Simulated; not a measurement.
# In2RuW2: one candidate structure, part 2 of 3

Aim: relax In2RuW2 from this start, ThCr2Si2 type (I4/mmm, No. 139), and see where it ends.

DFT PBE, scalar-relativistic, plane waves, PAW. Earlier steps stand in the parts before.

**3. Rough relaxation on the coarse mesh**

input.yaml

```yaml
crystal:
  lattice:
    - [-2.0585276093, 2.0585276093, 5.4010872917]
    - [2.0585276093, -2.0585276093, 5.4010872917]
    - [2.0585276093, 2.0585276093, -5.4010872917]
  atoms:
    - { symbol: In, position: [0.25, 0.75, 0.5] }
    - { symbol: In, position: [0.75, 0.25, 0.5] }
    - { symbol: Ru, position: [0.0, 0.0, 0.0] }
    - { symbol: W, position: [0.626, 0.626, 0.0] }
    - { symbol: W, position: [0.374, 0.374, 0.0] }
basis:
  ecutwfc: 420
kpoints:
  mp_grid: { grid: [6, 6, 6] }
hamiltonian:
  xc: pbe
scf:
  occupations: { method: gaussian, width: 0.1 }
  lower_state_search: "off"
output:
  forces: true
  stress: true
  eigenvalues: true
relax:
  adjacent_minimum: "off"
  f_tol: 0.04
  max_steps: 70
  cell: { stress_tol: 0.4 }
```

Launch:

```
dft run input.yaml --threads 1 --pin off --max-ram 2560MiB --backend cpu --events-out ev --progress --plain --runs-dir out
```

What it wrote:

```text
Warning: RAYON_NUM_THREADS=1 ignored (pool sized by the plan → 1); use --threads N
basis.fft_grid_basis auto: the FFT boxes are laid along the combinations [[1, 0, 1], [0, 1, 1], [0, 0, 1]] of the cell's own vectors, 4.117, 4.117 and 6.136 Å long. The dense box has 30×30×45 points. Along the cell's own vectors, as sized, it would have 45×45×45, 2.25 times as many. Of the 16 symmetry operations that the crystal satisfies within crystal.symmetry.tolerance (time reversal apart; of a slab, those that keep its plane) the dense box along the cell's own vectors carries 16, and the one as laid loses 12 of those. basis.fft_grid_basis: typed keeps the cell's own vectors: state it where this run's energies or levels are differenced outside the engine with another run's, or held beside a run that keeps those vectors.
Engine: dft, x86_64-unknown-linux-gnu
Pseudopotentials: kind: paw
Pseudopotential: In, paw, valence charge 13, recommended cutoff 420 eV (normal), In.paw
Pseudopotential: Ru, paw, valence charge 16, recommended cutoff 420 eV (normal), Ru.paw
Pseudopotential: W, paw, valence charge 14, recommended cutoff 420 eV (normal), W.paw
Functional definition: PBE
  parameter kappa = 0.804
  parameter beta = 0.06672455060314922
  exchange = pbe_x(kappa = kappa, mu = beta*pi^2/3)
  correlation = pbe_c(beta = beta)
Crystal: 5 atoms, lattice volume = 91.549 Å³
Basis set: ecut = 420 eV, 1799 PW (Γ), FFT grids on a1+a3, a2+a3, a3, exchange–correlation on 60×60×90 points (8 copies of the dense FFT grid, shifted against one another)
Bands: 42, of which v1, the nominal top of the filled ones, is band 35 counted from 1 (34 counted from 0)
Symmetry: 16 space group operations
Space group: I4/mmm (ITA 139), of the structure as read, at distance tolerance 4.5e-5 Å
k-points: 30 of 216
Non-local potential: In, projectors of the file, l = 0: 2, l = 1: 2, l = 2: 2, l = 3: 2
Non-local potential: Ru, projectors of the file, l = 0: 3, l = 1: 2, l = 2: 2, l = 3: 1
Non-local potential: W, projectors of the file, l = 0: 3, l = 1: 2, l = 2: 2, l = 3: 1
PAW form: soft (Blöchl's): semilocal exchange-correlation on the pseudo side does not see the compensation charge
PAW one-centre angular grid: In, 590 points (default); XC on 64 Gauss nodes
PAW one-centre angular grid: Ru, 590 points (default); XC on 64 Gauss nodes
PAW one-centre angular grid: W, 590 points (default); XC on 64 Gauss nodes
Initial density: superposition of atomic densities (neutral atoms: chi_scale 0, normalization atom), corrected by the library's trained network
Initial wavefunctions: pseudopotential atomic-orbital guess
Functional: x = pbe(κ = 0.804, μ = 0.2195149727645171), c = pbe(β = 0.06672455060314922)
SCF iter   1: F=—  HF=-37831.034983 eV  |F-HF|=—  |Δ(HF+E_count)|=         —  Δρ=8.88e-3  dr2=9.70e-2  ethr=1.77e-3  ⟨swp⟩=6.2  Hψ=4931  notcnv=0
preconditioner: auto → Kerker (q_TF=auto, 2.609 Å⁻¹)  [metal: Δε(μ)=0.005 eV  Ē_g=9.589 eV  σ=0.100 eV  W_gap=0.03  n_scr=32 (ndim 8)  ℏωp=26.3 eV  f_vac=0.000  D(μ)=11.84/eV (n_scr^D=172)]
SCF iter   2: F=—  HF=-37831.024062 eV  |F-HF|=—  |Δ(HF+E_count)|=   1.09e-2  Δρ=5.41e-3  dr2=4.46e-2  ethr=1.39e-4  ⟨swp⟩=1.0  Hψ=1501  notcnv=0
SCF iter   3: F=—  HF=-37831.017887 eV  |F-HF|=—  |Δ(HF+E_count)|=   6.17e-3  Δρ=1.65e-3  dr2=1.19e-3  ethr=6.38e-5  ⟨swp⟩=2.0  Hψ=1489  notcnv=0
SCF iter   4: F=—  HF=-37831.017767 eV  |F-HF|=—  |Δ(HF+E_count)|=   1.20e-4  Δρ=4.19e-4  dr2=1.56e-4  ethr=1.69e-6  ⟨swp⟩=2.1  Hψ=1893  notcnv=0
SCF iter   5: F=—  HF=-37831.017757 eV  |F-HF|=—  |Δ(HF+E_count)|=   9.42e-6  Δρ=1.23e-4  dr2=1.36e-5  ethr=2.23e-7  ⟨swp⟩=1.1  Hψ=1232  notcnv=0
SCF iter   6: F=—  HF=-37831.017758 eV  |F-HF|=—  |Δ(HF+E_count)|=   3.60e-7  Δρ=2.59e-5  dr2=7.66e-7  ethr=1.94e-8  ⟨swp⟩=2.2  Hψ=2150  notcnv=0
SCF iter   7: F=-37831.017758 eV  HF=-37831.017758 eV  |F-HF|=5.53e-9  |Δ(HF+E_count)|=   2.97e-8  Δρ=6.12e-6  dr2=2.91e-8  ethr=1.43e-10  ⟨swp⟩=9.6  Hψ=5567  notcnv=0
SCF 1 converged in 7 iterations: F = -37831.017758 eV  dr2 = 2.91e-8
relax step   1: F+E_penalty+E_count = -37831.01775765 eV  Δ(F+E_penalty+E_count) = +0.000e0 eV  max|allowed force component| = 1.085e1 eV/Å  Δτ_max = 0.0000 Å  P = +31.832 GPa  Ω = 91.549 Å³  (7 SCF iters, dr2 threshold 1.00e-7 eV, accepted)
Crystal: 5 atoms, lattice volume = 95.708 Å³
Basis set: ecut = 420 eV, 1871 PW (Γ), FFT grids on a1+a3, a2+a3, a3, exchange–correlation on 60×60×90 points (8 copies of the dense FFT grid, shifted against one another)
Initial density: handed on by an earlier stage of this run
Initial wavefunctions: those handed on with the density
iter 1 solved again at ethr=1.58e-3 eV; its pass at ethr=3.10e-3 eV (dr2=1.10e0 eV) is discarded
SCF iter   1: F=—  HF=-37835.086147 eV  |F-HF|=—  |Δ(HF+E_count)|=         —  Δρ=2.53e-2  dr2=1.10e0  ethr=1.58e-3  ⟨swp⟩=1.0  Hψ=6970  notcnv=0
preconditioner: auto → Kerker (q_TF=auto, 2.590 Å⁻¹)  [metal: Δε(μ)=0.022 eV  Ē_g=9.549 eV  σ=0.100 eV  W_gap=0.12  n_scr=32 (ndim 8)  ℏωp=25.7 eV  f_vac=0.000  D(μ)=6.94/eV (n_scr^D=78)]
SCF iter   2: F=—  HF=-37835.008041 eV  |F-HF|=—  |Δ(HF+E_count)|=   7.81e-2  Δρ=1.17e-2  dr2=2.43e-1  ethr=1.57e-3  ⟨swp⟩=1.0  Hψ=1260  notcnv=0
SCF iter   3: F=—  HF=-37834.979233 eV  |F-HF|=—  |Δ(HF+E_count)|=   2.88e-2  Δρ=1.85e-3  dr2=8.45e-3  ethr=3.47e-4  ⟨swp⟩=1.5  Hψ=1282  notcnv=0
SCF iter   4: F=—  HF=-37834.978040 eV  |F-HF|=—  |Δ(HF+E_count)|=   1.19e-3  Δρ=6.80e-4  dr2=5.39e-4  ethr=1.21e-5  ⟨swp⟩=2.1  Hψ=2197  notcnv=0
SCF iter   5: F=—  HF=-37834.977912 eV  |F-HF|=—  |Δ(HF+E_count)|=   1.28e-4  Δρ=2.42e-4  dr2=9.43e-5  ethr=7.69e-7  ⟨swp⟩=2.1  Hψ=1740  notcnv=0
SCF iter   6: F=—  HF=-37834.977905 eV  |F-HF|=—  |Δ(HF+E_count)|=   7.26e-6  Δρ=9.79e-5  dr2=5.47e-6  ethr=1.35e-7  ⟨swp⟩=2.2  Hψ=1497  notcnv=0
SCF iter   7: F=-37834.977904 eV  HF=-37834.977905 eV  |F-HF|=1.61e-7  |Δ(HF+E_count)|=   4.95e-7  Δρ=1.59e-5  dr2=3.43e-7  ethr=7.14e-10  ⟨swp⟩=7.5  Hψ=5588  notcnv=0
SCF 2 converged in 7 iterations: F = -37834.977904 eV  dr2 = 3.43e-7
relax step   2: F+E_penalty+E_count = -37834.97790441 eV  Δ(F+E_penalty+E_count) = -3.960e0 eV  max|allowed force component| = 5.260e0 eV/Å  Δτ_max = 0.1950 Å  P = +13.487 GPa  Ω = 95.708 Å³  energy of the carried Pulay correction = -2.070e-3 eV  (7 SCF iters, dr2 threshold 5.00e-7 eV, accepted)
Crystal: 5 atoms, lattice volume = 97.607 Å³
Basis set: ecut = 420 eV, 1927 PW (Γ), FFT grids on a1+a3, a2+a3, a3, exchange–correlation on 60×60×90 points (8 copies of the dense FFT grid, shifted against one another)
iter 1 solved again at ethr=4.52e-4 eV; its pass at ethr=3.10e-3 eV (dr2=3.17e-1 eV) is discarded
SCF iter   1: F=—  HF=-37835.639753 eV  |F-HF|=—  |Δ(HF+E_count)|=         —  Δρ=1.71e-2  dr2=3.17e-1  ethr=4.52e-4  ⟨swp⟩=1.0  Hψ=6973  notcnv=0
preconditioner: auto → Kerker (q_TF=auto, 2.581 Å⁻¹)  [metal: Δε(μ)=0.015 eV  Ē_g=9.724 eV  σ=0.100 eV  W_gap=0.09  n_scr=32 (ndim 8)  ℏωp=25.5 eV  f_vac=0.000  D(μ)=8.55/eV (n_scr^D=102)]
SCF iter   2: F=—  HF=-37835.597312 eV  |F-HF|=—  |Δ(HF+E_count)|=   4.24e-2  Δρ=9.09e-3  dr2=1.04e-1  ethr=4.52e-4  ⟨swp⟩=1.1  Hψ=1262  notcnv=0
SCF iter   3: F=—  HF=-37835.577507 eV  |F-HF|=—  |Δ(HF+E_count)|=   1.98e-2  Δρ=1.16e-3  dr2=2.79e-3  ethr=1.48e-4  ⟨swp⟩=2.0  Hψ=1773  notcnv=0
SCF iter   4: F=—  HF=-37835.577109 eV  |F-HF|=—  |Δ(HF+E_count)|=   3.98e-4  Δρ=2.97e-4  dr2=1.39e-4  ethr=3.99e-6  ⟨swp⟩=2.0  Hψ=1672  notcnv=0  defer=1
SCF iter   5: F=—  HF=-37835.577081 eV  |F-HF|=—  |Δ(HF+E_count)|=   2.87e-5  Δρ=8.47e-5  dr2=1.04e-5  ethr=1.99e-7  ⟨swp⟩=2.0  Hψ=2188  notcnv=0  defer=1
SCF iter   6: F=—  HF=-37835.577080 eV  |F-HF|=—  |Δ(HF+E_count)|=   6.24e-7  Δρ=3.46e-5  dr2=7.01e-7  ethr=1.49e-8  ⟨swp⟩=1.2  Hψ=1297  notcnv=0  defer=1
SCF iter   7: F=-37835.577080 eV  HF=-37835.577080 eV  |F-HF|=9.73e-9  |Δ(HF+E_count)|=   5.46e-8  Δρ=8.35e-6  dr2=3.98e-8  ethr=7.14e-10  ⟨swp⟩=6.4  Hψ=5229  notcnv=0
SCF 3 converged in 7 iterations: F = -37835.577080 eV  dr2 = 3.98e-8
relax step   3: F+E_penalty+E_count = -37835.57708004 eV  Δ(F+E_penalty+E_count) = -5.992e-1 eV  max|allowed force component| = 5.856e0 eV/Å  Δτ_max = 0.1946 Å  P = +13.889 GPa  Ω = 97.607 Å³  energy of the carried Pulay correction = -2.986e-3 eV  (7 SCF iters, dr2 threshold 5.00e-7 eV, accepted)
[... from here on, the SCF cycles and remarks between the steps are left out ...]
relax step   4: F+E_penalty+E_count = -37836.40604565 eV  Δ(F+E_penalty+E_count) = -8.290e-1 eV  max|allowed force component| = 5.617e-1 eV/Å  Δτ_max = 0.0481 Å  P = +0.408 GPa  Ω = 103.430 Å³  energy of the carried Pulay correction = -5.681e-3 eV  (7 SCF iters, dr2 threshold 5.00e-7 eV, accepted)
relax step   5: F+E_penalty+E_count = -37836.79129118 eV  Δ(F+E_penalty+E_count) = -3.852e-1 eV  max|allowed force component| = 1.742e-1 eV/Å  Δτ_max = 0.0435 Å  P = -1.976 GPa  Ω = 104.241 Å³  energy of the carried Pulay correction = -6.043e-3 eV  (7 SCF iters, dr2 threshold 5.00e-7 eV, accepted)
relax step   6: F+E_penalty+E_count = -37837.25286147 eV  Δ(F+E_penalty+E_count) = -4.616e-1 eV  max|allowed force component| = 7.240e-1 eV/Å  Δτ_max = 0.0331 Å  P = -1.958 GPa  Ω = 102.246 Å³  energy of the carried Pulay correction = -5.146e-3 eV  (7 SCF iters, dr2 threshold 5.00e-7 eV, accepted)
relax step   7: F+E_penalty+E_count = -37837.64354393 eV  Δ(F+E_penalty+E_count) = -3.907e-1 eV  max|allowed force component| = 4.212e-1 eV/Å  Δτ_max = 0.0163 Å  P = -0.289 GPa  Ω = 98.520 Å³  energy of the carried Pulay correction = -3.419e-3 eV  (7 SCF iters, dr2 threshold 5.00e-7 eV, accepted)
relax step   8: F+E_penalty+E_count = -37837.68233544 eV  Δ(F+E_penalty+E_count) = -3.879e-2 eV  max|allowed force component| = 1.573e-1 eV/Å  Δτ_max = 0.0151 Å  P = +1.631 GPa  Ω = 95.226 Å³  energy of the carried Pulay correction = -1.835e-3 eV  (7 SCF iters, dr2 threshold 5.00e-7 eV, accepted)
relax step   9: F+E_penalty+E_count = -37837.72479127 eV  Δ(F+E_penalty+E_count) = -4.246e-2 eV  max|allowed force component| = 1.343e-1 eV/Å  Δτ_max = 0.0151 Å  P = -0.483 GPa  Ω = 97.236 Å³  energy of the carried Pulay correction = -2.808e-3 eV  (6 SCF iters, dr2 threshold 5.00e-7 eV, accepted)
relax step  10: F+E_penalty+E_count = -37837.72841152 eV  Δ(F+E_penalty+E_count) = -3.620e-3 eV  max|allowed force component| = 1.757e-2 eV/Å  Δτ_max = 0.0045 Å  P = +0.150 GPa  Ω = 96.731 Å³  energy of the carried Pulay correction = -2.566e-3 eV  (6 SCF iters, dr2 threshold 5.00e-7 eV, accepted)
relax step  11: F+E_penalty+E_count = -37837.91606113 eV  Δ(F+E_penalty+E_count) = -1.876e-1 eV  max|allowed force component| = 2.083e-2 eV/Å  Δτ_max = 0.0000 Å  P = +2.854 GPa  Ω = 96.731 Å³  stress off target by 7.72e0 GPa  SCF on the basis re-selected at this cell (its energy is not comparable with the rows above)  (7 SCF iters)
relax step  12: F+E_penalty+E_count = -37837.98213357 eV  Δ(F+E_penalty+E_count) = -6.607e-2 eV  max|allowed force component| = 1.506e-1 eV/Å  Δτ_max = 0.0087 Å  P = +1.802 GPa  Ω = 97.300 Å³  energy of the carried Pulay correction = -7.886e-5 eV  (6 SCF iters, dr2 threshold 5.00e-7 eV, accepted)
relax step  13: F+E_penalty+E_count = -37838.01060181 eV  Δ(F+E_penalty+E_count) = -2.847e-2 eV  max|allowed force component| = 6.372e-3 eV/Å  Δτ_max = 0.0179 Å  P = +0.002 GPa  Ω = 98.911 Å³  energy of the carried Pulay correction = -6.087e-4 eV  (6 SCF iters, dr2 threshold 5.00e-7 eV, accepted)
Basis set: ecut = 420 eV, 1947 PW (Γ), FFT grids on a1+a3, a2+a3, a3, exchange–correlation on 50×50×108 points (8 copies of the dense FFT grid, shifted against one another)
iter 1 solved again at ethr=3.17e-8 eV; its pass at ethr=3.10e-3 eV (dr2=2.22e-5 eV) is discarded
SCF iter   1: F=—  HF=-37838.011059 eV  |F-HF|=—  |Δ(HF+E_count)|=         —  Δρ=1.39e-4  dr2=1.12e-6  ethr=3.17e-8  ⟨swp⟩=3.5  Hψ=8483  notcnv=0
preconditioner: auto → Kerker (q_TF=auto, 2.576 Å⁻¹)  [metal: Δε(μ)=0.010 eV  Ē_g=9.694 eV  σ=0.100 eV  W_gap=0.06  n_scr=32 (ndim 8)  ℏωp=25.3 eV  f_vac=0.000  D(μ)=6.45/eV (n_scr^D=54)]
SCF iter   2: F=—  HF=-37838.011168 eV  |F-HF|=—  |Δ(HF+E_count)|=   1.09e-4  Δρ=7.14e-5  dr2=3.68e-7  ethr=1.61e-9  ⟨swp⟩=2.3  Hψ=1951  notcnv=0
SCF iter   3: F=—  HF=-37838.011182 eV  |F-HF|=—  |Δ(HF+E_count)|=   1.37e-5  Δρ=4.31e-6  dr2=1.75e-8  ethr=5.26e-10  ⟨swp⟩=2.3  Hψ=1966  notcnv=0
iter 4 did not close the SCF: its close was put off for the readings that it lacked (scf_convergence_deferred on its scf_iter line)
SCF iter   4: F=-37838.011182 eV  HF=-37838.011182 eV  |F-HF|=3.78e-10  |Δ(HF+E_count)|=   1.92e-8  Δρ=1.18e-6  dr2=2.73e-9  ethr=2.50e-11  ⟨swp⟩=1.4  Hψ=1316  notcnv=0
iter 5 did not close the SCF: its close was put off for the readings that it lacked (scf_convergence_deferred on its scf_iter line)
SCF iter   5: F=-37838.011182 eV  HF=-37838.011182 eV  |F-HF|=5.82e-11  |Δ(HF+E_count)|=   2.20e-9  Δρ=2.61e-7  dr2=1.02e-10  ethr=3.90e-12  ⟨swp⟩=2.0  Hψ=1501  notcnv=0
SCF iter   6: F=-37838.011182 eV  HF=-37838.011182 eV  |F-HF|=0.00e0  |Δ(HF+E_count)|=  7.28e-12  Δρ=1.10e-7  dr2=5.74e-12  ethr=1.00e-12  ⟨swp⟩=2.3  Hψ=3684  notcnv=0
SCF 14 converged in 6 iterations: F = -37838.011182 eV  dr2 = 5.74e-12
relax step  14: F+E_penalty+E_count = -37838.01118156 eV  Δ(F+E_penalty+E_count) = -5.798e-4 eV  max|allowed force component| = 6.512e-3 eV/Å  Δτ_max = 0.0000 Å  P = -0.004 GPa  Ω = 98.911 Å³  stress off target by 1.30e-1 GPa  SCF on the basis re-selected at this cell (its energy is not comparable with the rows above)  (6 SCF iters)
basis re-selected at this cell: Δ(F+E_penalty+E_count) = -5.798e-4 eV, ΔP = -0.006 GPa vs the last step (what re-selecting the basis moved, of the pressure what is left beyond the Pulay correction that the steps carried, after the strain that the cell walked since its last selection, with what the two solves' SCF thresholds leave and, on support functions, any second-order correction that the steps lacked; it is no measure of the basis error at this ecutwfc). The dense FFT grid was sized anew with the basis: this SCF ran on 25×25×54 points, the steps before it on 27×27×50, so part of this shift can come from that change (see relax.cell in the input reference). This SCF's stress stands 1.30e-1 GPa from its target on what of the cell is left free (relax.cell.stress_tol is 4.00e-1 GPa) and its largest allowed force component is 6.51e-3 eV/Å (relax.f_tol is 4.00e-2 eV/Å): within both
SCF converged after 6 iterations
Free energy (F): -37838.011182 eV
Harris-Foulkes:  -37838.011182 eV  (|F-HF|=0.00e0)
Internal energy: -37837.978906 eV  (E = F + TS)
E sigma→0 (E₀):  -37837.995044 eV
Entropy (-TS):   -0.032275 eV (-6.455 meV/atom)
Fermi energy:    15.582878 eV
--- Per-component energies (eV) ---
  E_band       = -435.136877
  E_kinetic    = 1893.450760
  E_local      = -5338.836845  (includes V_loc(G=0)·N_el)
  E_nonlocal   = 1082.079417
  E_hartree    = 1957.308033
  E_xc         = -1151.650472
  E_vxc        = -910.940335  (∫ρ·V_xc dr)
  E_paw        = -28893.824620  (= ΣΔE_a)
  E_vpaw       = -1075.505751  (= ΣTr[D̂ρ^β])
  E_aug_tail   = -0.000226  (compensation charges beyond the density's cutoff)
  E_ewald      = -7386.504953
  E_smearing   = -0.032275  (= −TS)
  E_closure    = -0.000000  (closes the sum)
  Σ components = -37838.011182   (vs F -37838.011182, Δ=0.00e0)
--- Forces (eV/Å), atoms counted from 1 ---
  atom   1  In     0.00000000     0.00000000     0.00000000
  atom   2  In     0.00000000    -0.00000000     0.00000000
  atom   3  Ru     0.00000000     0.00000000     0.00000000
  atom   4  W     -0.00000000     0.00000000     0.00651246
  atom   5  W     -0.00000000    -0.00000000    -0.00651246
  max |Σ_I F_I| component: 1.04e-17 eV/Å
--- Stress (GPa, compression-positive) ---
       -0.070897       0.000000       0.000000
        0.000000      -0.070897      -0.000000
        0.000000       0.000000       0.129568
  P = ⅓ Tr σ = -0.0041 GPa (-0.041 kbar)
--- Band table (eV; the first three rows and the last of 30) ---
  k-point 0: bands = ["-58.5409", "-58.3765", "-56.8011", "-26.9027", "-26.9027", "-26.5176", "-23.4009", "-22.7884", "-22.7884", "-22.6076", "-22.6076", "-21.8907", "-0.5385", "-0.1490", "0.1861", "0.5499", "0.5499", "1.2205", "1.2205", "1.3134", "1.4106", "1.9383", "5.3390", "10.2754", "10.7383", "11.4593", "12.8259", "12.9584", "13.9327", "13.9327", "14.4074", "14.4074", "14.4084", "15.0302", "15.0302", "15.3788", "15.5042", "16.4030", "16.6328", "18.2108", "19.6930", "19.6930"]
  k-point 1: bands = ["-58.5403", "-58.3762", "-56.8012", "-26.9071", "-26.9025", "-26.5186", "-23.3963", "-22.8051", "-22.7947", "-22.6146", "-22.6116", "-21.8900", "-0.3393", "0.0739", "0.4147", "0.5100", "0.7248", "0.9970", "1.1398", "1.2388", "1.2622", "1.6012", "5.9352", "10.7782", "11.2581", "11.8983", "12.4463", "12.8706", "13.1253", "13.5074", "13.6847", "14.0445", "14.3433", "14.4830", "15.2968", "15.9771", "16.1524", "16.2613", "17.0013", "17.6905", "19.1549", "19.1667"]
  k-point 2: bands = ["-58.5393", "-58.3756", "-56.8010", "-26.9161", "-26.9115", "-26.5175", "-23.3930", "-22.8175", "-22.8070", "-22.6285", "-22.6254", "-21.8884", "-0.1158", "0.3759", "0.4270", "0.5534", "0.5965", "0.9751", "1.0297", "1.0969", "1.2754", "1.3968", "7.8064", "11.7168", "11.8315", "11.9491", "12.3538", "12.5805", "12.6117", "13.1350", "13.7960", "13.9002", "13.9950", "14.0164", "15.1352", "15.7695", "16.0096", "16.1468", "17.0778", "18.0836", "18.5471", "18.5702"]
  k-point 29: bands = ["-58.5409", "-58.3765", "-56.8011", "-26.9027", "-26.9027", "-26.5176", "-23.4002", "-22.7883", "-22.7883", "-22.6077", "-22.6077", "-21.8917", "-0.5385", "-0.1528", "0.1865", "0.5512", "0.5512", "1.2201", "1.2201", "1.3129", "1.4106", "1.9383", "5.5716", "8.7654", "11.4744", "12.8226", "12.8665", "13.0518", "13.4038", "13.4038", "13.6454", "14.4662", "14.4662", "14.4882", "16.2218", "16.6521", "16.7153", "16.7153", "16.8792", "17.4398", "17.4398", "18.1945"]
--- Relaxed structure (12 steps of the walk, 12 accepted, 2 SCFs on fresh bases) ---
  F+E_penalty+E_count = -37838.01118156 eV   max|allowed force component| = 6.512e-3 eV/Å   (the final SCF, on the basis selected at the relaxed cell)
  cell:  # Å, volume = 98.9113 Å³
    - [-1.8662806950739574, 1.8662806950739574, 7.099568083267339]
    - [1.8662806950739574, -1.8662806950739574, 7.099568083267339]
    - [1.8662806950739574, 1.8662806950739574, -7.099568083267339]
  atoms:
    - { symbol: In, position: [0.25000000000000006, 0.7499999999999999, 0.49999999999999994] }
    - { symbol: In, position: [0.7499999999999999, 0.25000000000000006, 0.49999999999999994] }
    - { symbol: Ru, position: [9.635412550965138e-20, 9.635412550965525e-20, 5.2579576814606746e-33] }
    - { symbol: W, position: [0.5829127107383125, 0.5829127107383125, -3.460422071382757e-33] }
    - { symbol: W, position: [0.41708728926168737, 0.41708728926168737, -4.746034048020161e-33] }
```

Wall time 88 s (1 thread of Intel Xeon Platinum 8488C (Sapphire Rapids), shared host); peak memory 0.47 GiB.

Relaxation path:

```csv
step,E - E(step 1) (eV/cell),largest force component (eV/Å),pressure (GPa),volume (Å³)
1,0.0000,10.8533,31.83,91.55
2,-3.9601,5.2596,13.49,95.71
3,-4.5593,5.8564,13.89,97.61
4,-5.3883,0.5617,0.41,103.43
5,-5.7735,0.1742,-1.98,104.24
6,-6.2351,0.7240,-1.96,102.25
7,-6.6258,0.4212,-0.29,98.52
8,-6.6646,0.1573,1.63,95.23
9,-6.7070,0.1343,-0.48,97.24
10,-6.7107,0.0176,0.15,96.73
11,-6.8983,0.0208,2.85,96.73
12,-6.9644,0.1506,1.80,97.30
13,-6.9928,0.0064,0.00,98.91
14,-6.9934,0.0065,0.00,98.91
```

Step 1 is the start. Steps 11, 14 each repeat the geometry before them on a plane-wave basis chosen anew, so the energy can jump there without any move.

Lengths and angles in the start's conventional setting:

|  | before | after | change |
| --- | --- | --- | --- |
| a (Å) | 4.117 | 3.733 | -9.3 % |
| b (Å) | 4.117 | 3.733 | -9.3 % |
| c (Å) | 10.802 | 14.199 | +31.4 % |
| volume (Å³/atom) | 18.31 | 19.78 | +8.0 % |
| shortest distance (Å) | 2.456 | 2.355 | -4.1 % |
| space group (0.01 Å) | I4/mmm | I4/mmm | same |

The run keeps the 16 symmetry operations of the start, so it could not have lowered the symmetry.

[end of part 2 of 3]
